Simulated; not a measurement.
# BWO4: a trial structure relaxed

Where does this trial cell of BWO4 go when cell and atoms are let free?

Computed with an electronic-structure code (DFT PBE+D3(BJ), scalar-relativistic, plane waves, PAW, unless a step's input says otherwise).

1 further run of the same task is left out (set aside as unsound or not needed).

**1. The starting structure**

It takes space group R-3m (No. 166, trigonal). The conventional cell has a = 2.165 Å, b = 2.165 Å, c = 22.352 Å, α = 90.00°, β = 90.00°, γ = 120.00°. Around B (site symmetry -3m) lie 6 O at 1.34 Å. Around W (site symmetry -3m) lie 6 O at 1.77 Å. Around O (site symmetry 3m) lie 3 W at 1.77 Å. O (site symmetry 3m) is surrounded by 3 B at 1.34 Å.

Structure file:

```cif
data_structure
_symmetry_space_group_name_H-M 'P 1'
_symmetry_Int_Tables_number 1
_cell_length_a 7.5547
_cell_length_b 7.5547
_cell_length_c 7.5547
_cell_angle_alpha 16.477
_cell_angle_beta 16.477
_cell_angle_gamma 16.477
_cell_volume 30.24
loop_
_atom_site_label
_atom_site_type_symbol
_atom_site_fract_x
_atom_site_fract_y
_atom_site_fract_z
_atom_site_occupancy
B1 B 0.00000 0.00000 0.00000 1
W1 W 0.50000 0.50000 0.50000 1
O1 O 0.88959 0.88959 0.88959 1
O2 O 0.64494 0.64494 0.64494 1
O3 O 0.35506 0.35506 0.35506 1
O4 O 0.11041 0.11041 0.11041 1
```

Recipe of the guess: close-packed anion layers stacked ABCA|B, with sites between them filled layer by layer (R-3m, No. 166). Its size is a rough estimate.

**2. A first look at the guess**

The input, input.yaml:

```yaml
crystal:
  lattice:
    - [1.08251272, 0.62498901, 7.45058734]
    - [-1.08251272, 0.62498901, 7.45058734]
    - [0.0, -1.24997802, 7.45058734]
  atoms:
    - { symbol: B, position: [0.0, 0.0, 0.0] }
    - { symbol: W, position: [0.5, 0.5, 0.5] }
    - { symbol: O, position: [0.88959009, 0.88959009, 0.88959009] }
    - { symbol: O, position: [0.64494305, 0.64494305, 0.64494305] }
    - { symbol: O, position: [0.35505695, 0.35505695, 0.35505695] }
    - { symbol: O, position: [0.11040991, 0.11040991, 0.11040991] }
basis:
  ecutwfc: 420
kpoints:
  mp_grid: { grid: [12, 12, 12] }
hamiltonian:
  xc: pbe
  dispersion: d3bj
scf:
  occupations: { method: gaussian, width: 0.1 }
  lower_state_search: "off"
output:
  forces: true
  stress: true
  eigenvalues: true
```

Launch:

```sh
> dft run input.yaml --threads 1 --pin off --max-ram 2560MiB --backend cpu --events-out ev --progress --plain --runs-dir out
```

The log of the run, cut to the lines that bear on the results:

```text
[...]
SCF converged after 8 iterations
Free energy (F): -12777.749552 eV
[...]
E sigma→0 (E₀):  -12777.740916 eV
Entropy (-TS):   -0.017272 eV (-2.879 meV/atom)
Fermi energy:    23.639736 eV
[...]
--- Forces (eV/Å), atoms counted from 1 ---
  atom   1  B     -0.00000000     0.00000000     0.00000000
  atom   2  W      0.00000000     0.00000000     0.00000000
  atom   3  O     -0.00000000    -0.00000000    14.90223568
  atom   4  O     -0.00000000     0.00000000   -30.85669742
  atom   5  O      0.00000000    -0.00000000    30.85669742
  atom   6  O      0.00000000     0.00000000   -14.90223568
[...]
--- Stress (GPa, compression-positive) ---
      616.591047       0.000000      -0.000000
        0.000000     616.591047       0.000000
       -0.000000       0.000000     434.709931
  P = ⅓ Tr σ = 555.9640 GPa (5559.640 kbar)
--- Band table (eV; the first three rows and the last of 189) ---
  k-point 0: bands = ["-52.3987", "-18.2203", "-12.3985", "-12.3985", "-9.5395", "-0.2244", "2.7545", "5.1179", "12.1397", "16.0386", "16.8794", "16.8794", "17.3053", "17.3053", "18.4119", "18.5487", "18.5487", "21.9010", "22.7262", "22.7262", "22.8656", "24.7815", "24.7815", "32.5694", [...]
[...]
```

Wall time 23 s (1 thread of Intel Xeon at 2.50GHz (Skylake/Cascade Lake), shared host); peak memory 0.42 GiB.

The probe gives pressure 556.0 GPa, largest force 30.86 eV/Å, gap on this mesh none (metal). A cheap, loose relaxation comes first.

(Continued in part 2 of 3.)
